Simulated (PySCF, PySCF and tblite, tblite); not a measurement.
# C8H3ClN2: telling isomers apart by computed NMR, part 2 of 3

PySCF and tblite. Atoms count from 0.

## 9. Shieldings, isomer C, conformer 1: PBE0/pcSseg-1

The job: settings as JSON, then the geometry in Å.

```
{"job": {"xc": "PBE0", "basis": "pcSseg-1", "kind": "nmr", "pop": false}, "charge": 0, "multiplicity": 1}
N     -3.822666     1.057807    -0.123735
C     -2.720603     0.748270    -0.088557
C     -1.360193     0.355905    -0.046561
C     -1.024131    -0.992705    -0.188898
C      0.300733    -1.371088    -0.148590
C      1.301671    -0.413861     0.033402
C      2.657311    -0.819327     0.071551
N      3.748359    -1.166192     0.099450
C      0.956939     0.936243     0.175616
Cl     2.193430     2.117019     0.400177
C     -0.371136     1.321618     0.135604
H     -1.802336    -1.727063    -0.329060
H      0.580185    -2.408238    -0.256983
H     -0.638241     2.361138     0.244418
```

What it wrote:

```text
coarse grid: 14296 points
cycle   1  E = -875.4615809297  dE =  2.168e+00  |g| = 5.949e-01  |ddm| = 4.354e+00
cycle   2  E = -875.1105044390  dE =  3.511e-01  |g| = 1.385e+00  |ddm| = 2.125e+00
cycle   3  E = -875.5506044678  dE = -4.401e-01  |g| = 8.879e-02  |ddm| = 1.466e+00
cycle   4  E = -875.5515509759  dE = -9.465e-04  |g| = 6.318e-02  |ddm| = 1.253e-01
cycle   5  E = -875.5523969371  dE = -8.460e-04  |g| = 2.058e-02  |ddm| = 7.236e-02
cycle   6  E = -875.5524985043  dE = -1.016e-04  |g| = 5.976e-03  |ddm| = 2.688e-02
cycle   7  E = -875.5525059563  dE = -7.452e-06  |g| = 2.201e-03  |ddm| = 6.657e-03
final grid: 139512 points
cycle   8  E = -875.6139733743  dE = -3.224e-05  |g| = 7.554e-03  |ddm| = 5.797e-02
cycle   9  E = -875.6139439395  dE =  2.943e-05  |g| = 1.367e-02  |ddm| = 1.996e-02
cycle  10  E = -875.6139847265  dE = -4.079e-05  |g| = 3.035e-03  |ddm| = 1.296e-02
cycle  11  E = -875.6139867008  dE = -1.974e-06  |g| = 5.773e-04  |ddm| = 3.225e-03
cycle  12  E = -875.6139867759  dE = -7.504e-08  |g| = 8.739e-05  |ddm| = 7.850e-04
cycle  13  E = -875.6139867772  dE = -1.302e-09  |g| = 5.250e-05  |ddm| = 1.371e-04
cycle  14  E = -875.6139867777  dE = -5.134e-10  |g| = 2.446e-05  |ddm| = 5.945e-05
converged SCF energy = -875.6139867777

GIAO shielding tensors (ppm)
atom      isotropic    diamagn.    paramagn.     s11        s22        s33       span
  0 N      -59.197     339.592    -398.789   -207.695   -200.516    230.619    438.314
  1 C       64.432     256.887    -192.455    -57.507    -43.350    294.152    351.659
  2 C       65.072     257.449    -192.376    -38.726     65.808    168.135    206.860
  3 C       49.429     247.963    -198.534    -55.426     27.941    175.773    231.199
  4 C       45.291     248.576    -203.285    -60.704     25.756    170.823    231.527
  5 C       64.849     254.005    -189.156    -30.794     69.463    155.876    186.670
  6 C       66.475     256.488    -190.013    -53.525    -40.697    293.646    347.171
  7 N      -68.384     339.648    -408.032   -220.164   -203.333    218.345    438.509
  8 C       34.715     249.590    -214.875    -59.183     33.057    130.272    189.455
  9 Cl     677.155    1144.846    -467.691    480.183    612.180    939.102    458.918
 10 C       46.123     245.357    -199.233    -49.555     31.139    156.786    206.341
 11 H       23.885      29.580      -5.696     20.454     23.792     27.408      6.953
 12 H       23.705      29.387      -5.682     20.026     23.490     27.598      7.572
 13 H       23.708      29.679      -5.971     19.111     22.622     29.390     10.279
```

It took 42 s on 1 thread of Arm Neoverse V2, shared host.

Key values: HOMO -8.34 eV, LUMO -2.93 eV; dipole 1.06 D.

## 10. Boltzmann average, isomer C: properties at PBE0/pcSseg-1

The job: settings as JSON, then the geometry in Å.

```
{"job": {"study": "conf", "smiles": "N#Cc1ccc(C#N)c(Cl)c1", "search": {"seed": 2177, "n_embed": 45, "ff_keep": 10, "window": 2.5, "nmax": 3, "temps": [250, 298.15, 350], "t_ref": 298.15, "order": 0.0005}, "level": {"nmr": {"xc": "PBE0", "basis": "pcSseg-1"}}, "kind": "conf"}, "charge": 0, "multiplicity": 1}
N     -3.822666     1.057807    -0.123735
C     -2.720603     0.748270    -0.088557
C     -1.360193     0.355905    -0.046561
C     -1.024131    -0.992705    -0.188898
C      0.300733    -1.371088    -0.148590
C      1.301671    -0.413861     0.033402
C      2.657311    -0.819327     0.071551
N      3.748359    -1.166192     0.099450
C      0.956939     0.936243     0.175616
Cl     2.193430     2.117019     0.400177
C     -0.371136     1.321618     0.135604
H     -1.802336    -1.727063    -0.329060
H      0.580185    -2.408238    -0.256983
H     -0.638241     2.361138     0.244418
```

What it wrote:

```text
conformer  sym    E(xTB)   E(DFT)   G(298.15 K)  weight  dipole/D
    1     Cs      0.000    0.000    0.000   1.0000    1.058

mean shielding (ppm) by class
class atoms           250 K   298.15 K      350 K
  0 N  0            -59.197    -59.197    -59.197
  1 C  1             64.432     64.432     64.432
  2 C  2             65.072     65.072     65.072
  3 C  3             49.429     49.429     49.429
  4 C  4             45.291     45.291     45.291
  5 C  5             64.849     64.849     64.849
  6 C  6             66.475     66.475     66.475
  7 N  7            -68.384    -68.384    -68.384
  8 C  8             34.715     34.715     34.715
  9 Cl 9            677.155    677.155    677.155
 10 C  10            46.123     46.123     46.123
 11 H  11            23.885     23.885     23.885
 12 H  12            23.705     23.705     23.705
 13 H  13            23.708     23.708     23.708
```

The search (ETKDG, MMFF94s, GFN2-xTB) embedded 45 structures, kept 1 distinct ones after the force field and 1 after xTB; 1 was carried on (window 2.5 kcal/mol at the search's own energies). Energies: PBE0/pcSseg-1 with D3(BJ).

The conformers at 298 K:

| no. | group | mirror pair | ΔE xTB | ΔE DFT | ΔG | weight (%) | μ (D) | A, B, C (GHz) |
| --- | --- | --- | --- | --- | --- | --- | --- | --- |
| 1 | Cs | no | 0.00 | 0.00 | 0.00 | 100.0 | 1.06 | 1.92, 0.64, 0.48 |

Energies in kcal/mol. ΔG holds xTB vibrations and rotation, symmetry numbers and mirror pairs.

Shifts against references run at the same level ($^{15}$N NH3 267.7, $^{35}$Cl HCl 950, $^{1}$H TMS 31.72, $^{13}$C TMS 186.9 ppm of shielding), by class of atoms, at 298 K:

| atoms | environment | average |
| --- | --- | --- |
| C8 | aromatic carbon bearing chlorine | 152.2 |
| C4 | aromatic CH | 141.6 |
| C10 | aromatic CH | 140.8 |
| C3 | aromatic CH | 137.5 |
| C1 | nitrile carbon | 122.5 |
| C5 | substituted aromatic carbon | 122.1 |
| C2 | substituted aromatic carbon | 121.9 |
| C6 | nitrile carbon | 120.5 |
| H12 | hydrogen on an aromatic CH | 8.01 |
| H13 | hydrogen on an aromatic CH | 8.01 |
| H11 | hydrogen on an aromatic CH | 7.83 |
| N7 | nitrile nitrogen | 336.1 |
| N0 | nitrile nitrogen | 326.9 |
| Cl9 | chlorine bonded to C | 273 |

Effective distances for nuclear Overhauser effects, ⟨r⁻⁶⟩^(−1/6) over all pairs of two classes (Å): H11···H12 2.48.

## 11. GFN2-xTB relaxation, isomer D, conformer 1

The job: settings as JSON, then the geometry in Å.

```
{"job": {"xc": "GFN2-xTB", "basis": "xTB", "kind": "relax"}, "charge": 0, "multiplicity": 1}
N     -2.983200    -2.408500    -0.312400
C     -2.125400    -1.640900    -0.225600
C     -1.064400    -0.675300    -0.092000
C     -1.436200     0.687400     0.008500
C     -0.458800     1.664000     0.143900
C      0.884100     1.306500     0.141800
C      1.268500    -0.036700     0.029100
C      2.674100    -0.348500     0.050700
N      3.812500    -0.574000     0.062100
C      0.279200    -1.035700    -0.083200
Cl     0.738500    -2.705700    -0.227800
H     -2.489700     0.968000     0.013700
H     -0.749900     2.713600     0.233400
H      1.650200     2.085400     0.235600
```

What it wrote:

```text
step      E/eV     max force
  0    -788.08592    2.015
  1    -788.05082    4.838
  2    -788.13775    0.593
  3    -788.14994    0.525
  4    -788.16017    0.911
  5    -788.16081    0.866
  6    -788.16726    0.073
  7    -788.16777    0.061
  8    -788.16888    0.080
  9    -788.16918    0.055
 10    -788.16948    0.041
 11    -788.16965    0.046
 12    -788.16983    0.054
 13    -788.16999    0.042
 14    -788.17012    0.032
 15    -788.17012    0.032
 16    -788.17018    0.028
 17    -788.17025    0.115
 18    -788.17041    0.040
 19    -788.17047    0.032
 20    -788.17059    0.022
 21    -788.17071    0.044
 22    -788.17073    0.115
 23    -788.17087    0.039
 24    -788.17096    0.040
 25    -788.17108    0.053
 26    -788.17116    0.044
 27    -788.17128    0.029
 28    -788.17137    0.038
 29    -788.17142    0.024
 30    -788.17145    0.015
 31    -788.17146    0.011
 32    -788.17147    0.006
 33    -788.17147    0.003
```

Gain 0.086 eV; displacement 0.04 Å root mean square.

## 12. Shieldings, isomer D, conformer 1: PBE0/pcSseg-1

The job: settings as JSON, then the geometry in Å.

```
{"job": {"xc": "PBE0", "basis": "pcSseg-1", "kind": "nmr", "pop": false}, "charge": 0, "multiplicity": 1}
N     -2.912676    -2.416968    -0.314374
C     -2.079097    -1.638264    -0.216231
C     -1.069910    -0.651824    -0.093896
C     -1.431378     0.691754     0.019235
C     -0.458399     1.667665     0.138294
C      0.879381     1.316265     0.147010
C      1.255462    -0.023401     0.034925
C      2.629891    -0.365921     0.044875
N      3.746645    -0.618151     0.054922
C      0.279382    -1.016522    -0.086532
Cl     0.734526    -2.672678    -0.226429
H     -2.478673     0.953872     0.011851
H     -0.743398     2.704471     0.224374
H      1.647564     2.069228     0.239810
```

What it wrote:

```text
coarse grid: 14296 points
cycle   1  E = -875.4489657464  dE =  2.182e+00  |g| = 6.273e-01  |ddm| = 4.354e+00
cycle   2  E = -875.0063789580  dE =  4.426e-01  |g| = 1.528e+00  |ddm| = 2.518e+00
cycle   3  E = -875.5487062457  dE = -5.423e-01  |g| = 7.435e-02  |ddm| = 1.780e+00
cycle   4  E = -875.5494428981  dE = -7.367e-04  |g| = 5.282e-02  |ddm| = 1.208e-01
cycle   5  E = -875.5500013882  dE = -5.585e-04  |g| = 2.035e-02  |ddm| = 6.487e-02
cycle   6  E = -875.5501138031  dE = -1.124e-04  |g| = 3.303e-03  |ddm| = 2.872e-02
cycle   7  E = -875.5501159779  dE = -2.175e-06  |g| = 1.280e-03  |ddm| = 4.288e-03
final grid: 139512 points
cycle   8  E = -875.6117442445  dE = -3.624e-05  |g| = 6.117e-03  |ddm| = 5.876e-02
cycle   9  E = -875.6117425140  dE =  1.730e-06  |g| = 6.564e-03  |ddm| = 1.877e-02
cycle  10  E = -875.6117530457  dE = -1.053e-05  |g| = 1.357e-03  |ddm| = 1.080e-02
cycle  11  E = -875.6117534073  dE = -3.615e-07  |g| = 4.380e-04  |ddm| = 1.950e-03
cycle  12  E = -875.6117534518  dE = -4.457e-08  |g| = 1.367e-04  |ddm| = 5.505e-04
cycle  13  E = -875.6117534552  dE = -3.323e-09  |g| = 7.316e-05  |ddm| = 1.739e-04
cycle  14  E = -875.6117534563  dE = -1.129e-09  |g| = 1.373e-05  |ddm| = 7.325e-05
cycle  15  E = -875.6117534563  dE = -4.479e-11  |g| = 5.521e-06  |ddm| = 1.902e-05
converged SCF energy = -875.6117534563

GIAO shielding tensors (ppm)
atom      isotropic    diamagn.    paramagn.     s11        s22        s33       span
  0 N      -64.365     339.988    -404.353   -220.167   -198.374    225.446    445.612
  1 C       66.736     256.976    -190.240    -53.299    -40.252    293.760    347.059
  2 C       66.739     254.447    -187.707    -28.032     71.950    156.300    184.332
  3 C       42.791     247.400    -204.609    -63.642     22.536    169.480    233.122
  4 C       54.434     253.061    -198.628    -52.095     33.515    181.881    233.976
  5 C       42.799     247.398    -204.599    -63.626     22.536    169.489    233.114
  6 C       66.747     254.443    -187.696    -28.007     71.936    156.313    184.320
  7 C       66.739     256.976    -190.237    -53.290    -40.251    293.758    347.048
  8 N      -64.366     339.988    -404.354   -220.175   -198.365    225.442    445.617
  9 C       31.087     246.324    -215.237    -59.946     23.059    130.149    190.095
 10 Cl     666.687    1145.270    -478.584    456.011    647.597    896.451    440.439
 11 H       23.652      29.313      -5.661     20.087     23.189     27.680      7.594
 12 H       24.087      28.971      -4.884     20.784     24.990     26.489      5.705
 13 H       23.652      29.310      -5.659     20.086     23.191     27.678      7.592
```

Run time: 44 s. Hardware: 1 thread of Arm Neoverse V2, shared host.

Key values: HOMO -8.36 eV, LUMO -2.60 eV; dipole 5.00 D.

## 13. The ensemble, isomer D: properties at PBE0/pcSseg-1

The job: settings as JSON, then the geometry in Å.

```
{"job": {"study": "conf", "smiles": "N#Cc1cccc(C#N)c1Cl", "search": {"seed": 2177, "n_embed": 45, "ff_keep": 10, "window": 2.5, "nmax": 3, "temps": [250, 298.15, 350], "t_ref": 298.15, "order": 0.0005}, "level": {"nmr": {"xc": "PBE0", "basis": "pcSseg-1"}}, "kind": "conf"}, "charge": 0, "multiplicity": 1}
N     -2.912676    -2.416968    -0.314374
C     -2.079097    -1.638264    -0.216231
C     -1.069910    -0.651824    -0.093896
C     -1.431378     0.691754     0.019235
C     -0.458399     1.667665     0.138294
C      0.879381     1.316265     0.147010
C      1.255462    -0.023401     0.034925
C      2.629891    -0.365921     0.044875
N      3.746645    -0.618151     0.054922
C      0.279382    -1.016522    -0.086532
Cl     0.734526    -2.672678    -0.226429
H     -2.478673     0.953872     0.011851
H     -0.743398     2.704471     0.224374
H      1.647564     2.069228     0.239810
```

What it wrote:

```text
conformer  sym    E(xTB)   E(DFT)   G(298.15 K)  weight  dipole/D
    1     C2v     0.000    0.000    0.000   1.0000    4.996

mean shielding (ppm) by class
class atoms           250 K   298.15 K      350 K
  0 N  0,8          -64.365    -64.365    -64.365
  1 C  1,7           66.738     66.738     66.738
  2 C  2,6           66.743     66.743     66.743
  3 C  3,5           42.795     42.795     42.795
  4 C  4             54.434     54.434     54.434
  5 C  9             31.087     31.087     31.087
  6 Cl 10           666.687    666.687    666.687
  7 H  11,13         23.652     23.652     23.652
  8 H  12            24.087     24.087     24.087
```

The search (ETKDG, MMFF94s, GFN2-xTB) embedded 45 structures, kept 1 distinct ones after the force field and 1 after xTB; 1 was carried on (window 2.5 kcal/mol at the search's own energies). Energies: PBE0/pcSseg-1 with D3(BJ).

Conformer by conformer (298 K):

```
no.  group  mirror pair  ΔE xTB  ΔE DFT    ΔG  weight (%)  μ (D)     A, B, C (GHz)
  1    C2v           no    0.00    0.00  0.00       100.0   5.00  1.47, 0.91, 0.56
```

Energies in kcal/mol. ΔG holds xTB vibrations and rotation, symmetry numbers and mirror pairs.

Shifts against references run at the same level ($^{15}$N NH3 267.7, $^{35}$Cl HCl 950, $^{1}$H TMS 31.72, $^{13}$C TMS 186.9 ppm of shielding), by class of atoms, at 298 K:

```
   atoms                       environment  average
      C9  aromatic carbon bearing chlorine    155.8
  C3, C5                       aromatic CH    144.1
      C4                       aromatic CH    132.5
  C1, C7                    nitrile carbon    120.2
  C2, C6       substituted aromatic carbon    120.2
H11, H13        hydrogen on an aromatic CH     8.06
     H12        hydrogen on an aromatic CH     7.63
  N0, N8                  nitrile nitrogen    332.1
    Cl10              chlorine bonded to C      283
```

Effective distances for nuclear Overhauser effects, ⟨r⁻⁶⟩^(−1/6) over all pairs of two classes (Å): H11···H12 2.47.

## 14. GFN2-xTB relaxation, isomer E, conformer 1

The job: settings as JSON, then the geometry in Å.

```
{"job": {"xc": "GFN2-xTB", "basis": "xTB", "kind": "relax"}, "charge": 0, "multiplicity": 1}
N     -2.896200    -2.516100     0.457900
C     -2.086100    -1.702700     0.318200
C     -1.051500    -0.717000     0.169300
C     -1.392700     0.651600     0.206900
C     -0.395200     1.603300     0.064500
Cl    -0.808500     3.273600     0.115500
C      0.932600     1.230500    -0.154100
C      1.272500    -0.124600    -0.196100
C      2.632600    -0.528500    -0.412100
N      3.724000    -0.849600    -0.581000
C      0.266200    -1.101700    -0.043700
H     -2.427200     0.950200     0.378400
H      1.695900     1.989900    -0.262400
H      0.533000    -2.159400    -0.083500
```

What it wrote:

```text
step      E/eV     max force
  0    -788.14053    1.528
  1    -788.12891    3.610
  2    -788.17305    0.502
  3    -788.18110    0.387
  4    -788.18707    0.659
  5    -788.18637    0.880
  6    -788.19096    0.091
  7    -788.19149    0.064
  8    -788.19203    0.070
  9    -788.19220    0.064
 10    -788.19237    0.030
 11    -788.19237    0.030
 12    -788.19240    0.039
 13    -788.19244    0.031
 14    -788.19246    0.012
 15    -788.19248    0.015
 16    -788.19248    0.021
 17    -788.19248    0.041
 18    -788.19249    0.007
 19    -788.19249    0.007
 20    -788.19250    0.007
 21    -788.19250    0.004
```

Gain 0.052 eV; displacement 0.02 Å root mean square.

## 15. Shieldings, isomer E, conformer 1: PBE0/pcSseg-1

The job: settings as JSON, then the geometry in Å.

```
{"job": {"xc": "PBE0", "basis": "pcSseg-1", "kind": "nmr", "pop": false}, "charge": 0, "multiplicity": 1}
N     -2.871468    -2.486189     0.450183
C     -2.057095    -1.691887     0.321306
C     -1.046146    -0.710886     0.162076
C     -1.385910     0.641063     0.213141
C     -0.392662     1.595832     0.057404
Cl    -0.805144     3.270020     0.117840
C      0.927354     1.223821    -0.146705
C      1.253767    -0.131476    -0.196341
C      2.601046    -0.519683    -0.405949
N      3.687854    -0.837427    -0.575331
C      0.272550    -1.107294    -0.043308
H     -2.411177     0.936920     0.372523
H      1.695855     1.971683    -0.266032
H      0.530499    -2.154970    -0.082973
```

What it wrote:

```text
coarse grid: 14296 points
cycle   1  E = -875.4679557611  dE =  2.158e+00  |g| = 5.744e-01  |ddm| = 4.386e+00
cycle   2  E = -875.1535823758  dE =  3.144e-01  |g| = 1.317e+00  |ddm| = 2.015e+00
cycle   3  E = -875.5507536814  dE = -3.972e-01  |g| = 1.026e-01  |ddm| = 1.363e+00
cycle   4  E = -875.5520643583  dE = -1.311e-03  |g| = 6.995e-02  |ddm| = 1.529e-01
cycle   5  E = -875.5531736656  dE = -1.109e-03  |g| = 2.020e-02  |ddm| = 8.454e-02
cycle   6  E = -875.5532766037  dE = -1.029e-04  |g| = 5.600e-03  |ddm| = 2.888e-02
cycle   7  E = -875.5532848129  dE = -8.209e-06  |g| = 1.028e-03  |ddm| = 6.658e-03
final grid: 139512 points
cycle   8  E = -875.6152191917  dE = -3.588e-05  |g| = 6.046e-03  |ddm| = 5.645e-02
cycle   9  E = -875.6152159683  dE =  3.223e-06  |g| = 6.914e-03  |ddm| = 1.782e-02
cycle  10  E = -875.6152273507  dE = -1.138e-05  |g| = 1.717e-03  |ddm| = 1.009e-02
cycle  11  E = -875.6152279793  dE = -6.285e-07  |g| = 6.161e-04  |ddm| = 2.091e-03
cycle  12  E = -875.6152280691  dE = -8.989e-08  |g| = 1.633e-04  |ddm| = 7.218e-04
cycle  13  E = -875.6152280739  dE = -4.737e-09  |g| = 7.328e-05  |ddm| = 1.991e-04
cycle  14  E = -875.6152280752  dE = -1.282e-09  |g| = 1.339e-05  |ddm| = 7.629e-05
cycle  15  E = -875.6152280752  dE = -3.774e-11  |g| = 4.636e-06  |ddm| = 1.571e-05
converged SCF energy = -875.6152280752

GIAO shielding tensors (ppm)
atom      isotropic    diamagn.    paramagn.     s11        s22        s33       span
  0 N      -56.458     339.855    -396.313   -209.773   -197.128    237.525    447.298
  1 C       64.926     257.137    -192.211    -56.763    -42.657    294.196    350.959
  2 C       66.524     256.977    -190.454    -36.405     67.031    168.945    205.351
  3 C       43.571     244.692    -201.121    -52.278     26.894    156.096    208.374
  4 C       38.213     253.648    -215.435    -57.737     41.926    130.449    188.186
  5 Cl     687.380    1144.433    -457.053    503.263    577.526    981.351    478.088
  6 C       43.608     244.678    -201.070    -52.195     26.876    156.143    208.338
  7 C       66.517     256.981    -190.465    -36.413     67.023    168.939    205.352
  8 C       64.919     257.136    -192.217    -56.773    -42.667    294.197    350.970
  9 N      -56.470     339.853    -396.323   -209.791   -197.138    237.519    447.310
 10 C       44.312     245.663    -201.351    -58.577     20.764    170.748    229.326
 11 H       23.689      29.397      -5.708     19.391     22.458     29.217      9.826
 12 H       23.690      29.389      -5.700     19.393     22.464     29.213      9.821
 13 H       23.678      30.041      -6.363     20.149     22.698     28.187      8.038
```

It took 45 s on 1 thread of Arm Neoverse V2, shared host.

Key values: HOMO -8.44 eV, LUMO -2.71 eV; dipole 2.85 D.

(Part 2 of 3 ends here.)
